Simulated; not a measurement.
# PaAgO2 (NaFeO2 type): equation of state

The task here is to estimate one member of a computed series from the others.

Computed with an electronic-structure code (DFT PBEsol, scalar-relativistic, plane waves, PAW, unless a step's input says otherwise).

## Starting point

It takes space group R-3m (No. 166, trigonal). The conventional cell has a = 3.689 Å, b = 3.689 Å, c = 17.027 Å, α = 90.00°, β = 90.00°, γ = 120.00°. Ag (site symmetry -3m) has 8 O at 3.05 to 3.49 Å as nearest neighbours. Around Pa (site symmetry -3m) lie 6 O at 2.23 Å. O (site symmetry 3m) has 3 Pa at 2.23 Å and 3 Ag at 3.05 Å as nearest neighbours.

As a file:

```cif
data_structure
_symmetry_space_group_name_H-M 'R-3m:H'
_symmetry_Int_Tables_number 166
_cell_length_a 3.6887
_cell_length_b 3.6887
_cell_length_c 17.0269
_cell_angle_alpha 90.000
_cell_angle_beta 90.000
_cell_angle_gamma 120.000
_cell_volume 200.64
loop_
_atom_site_label
_atom_site_type_symbol
_atom_site_symmetry_multiplicity
_atom_site_Wyckoff_symbol
_atom_site_fract_x
_atom_site_fract_y
_atom_site_fract_z
_atom_site_occupancy
Ag1 Ag 3 b 0.66667 0.33333 0.83333 1
Pa1 Pa 3 a 0.00000 0.00000 0.00000 1
O1 O 6 c 0.33333 0.66667 0.96174 1
```

An earlier run at PBEsol left this cell at 16.720 Å³/atom and 0.02 GPa (10×10×10 mesh).

Volume factors to run: 0.980, 1.020, 0.960, 1.040.

The first run:

input.yaml

```yaml
crystal:
  lattice:
    - [1.8319598996, 1.0576825412, 5.6375555928]
    - [-1.8319598996, 1.0576825412, 5.6375555928]
    - [0.0, -2.1153650824, 5.6375555928]
  atoms:
    - { symbol: Ag, position: [0.5, 0.5, 0.5] }
    - { symbol: Pa, position: [0.0, 0.0, 0.0], spin: 0.05 }
    - { symbol: O, position: [0.295071214, 0.295071214, 0.295071214] }
    - { symbol: O, position: [0.704928786, 0.704928786, 0.704928786] }
basis:
  ecutwfc: 420
  ecutrho_ratio: 4
kpoints:
  mp_grid: { grid: [10, 10, 10] }
hamiltonian:
  xc: pbesol
scf:
  occupations: { method: gaussian, width: 0.05 }
output:
  forces: true
  stress: true
  eigenvalues: true
  populations: true
magnetization:
  spin_polarized: true
relax:
  f_tol: 0.01
  max_steps: 40
  cell: { stress_tol: 0.1, fix: [volume] }
```

Started as:

```
$ dft run input.yaml --threads 4 --pin off --max-ram 4096MiB --backend cpu --events-out ev --progress --plain --runs-dir out
```

Among the steps run: Scaling the volume by 0.980; Scaling the volume by 1.020; Volume × 0.960; Scaling the volume by 1.040.

One table of the session follows, with a row left open; its other results are not shown here.

It belongs to the step «Energy and pressure against volume». 

```
volume (Å³/atom)  energy (meV/atom)  pressure (GPa)
          16.051               4.78            2.53
          16.385                  ?               ?
          16.720               0.00            0.02
          17.054               1.15           -1.07
          17.388               4.16           -1.89
```

Estimate the missing values for volume (Å³/atom) = 16.385.

Worked estimate for «energy (meV/atom)». A straight line through the neighbours (16.051, 4.78) and (16.720, 0.00) gives 4.78 + (0.00 − 4.78) × (16.385 − 16.051) / (16.720 − 16.051) = 2.39; a parabola fitted to 3 rows on both sides gives 1.21.

**Answer.** energy (meV/atom): 1.08; pressure (GPa): 1.17. In «energy (meV/atom)» the line misses by +1.31 and the parabola by +0.13.

To keep in mind: Warnings in the runs' records: seeded moment not kept, given moment on shells.

Run times: of two of the runs behind this (inputs of 4 atoms), the shorter took 20 s of wall time and the longer 24 s, on 4 threads (processor not recorded). Of these: PBEsol fixed-volume relaxation, 24 s. The program was a development build.
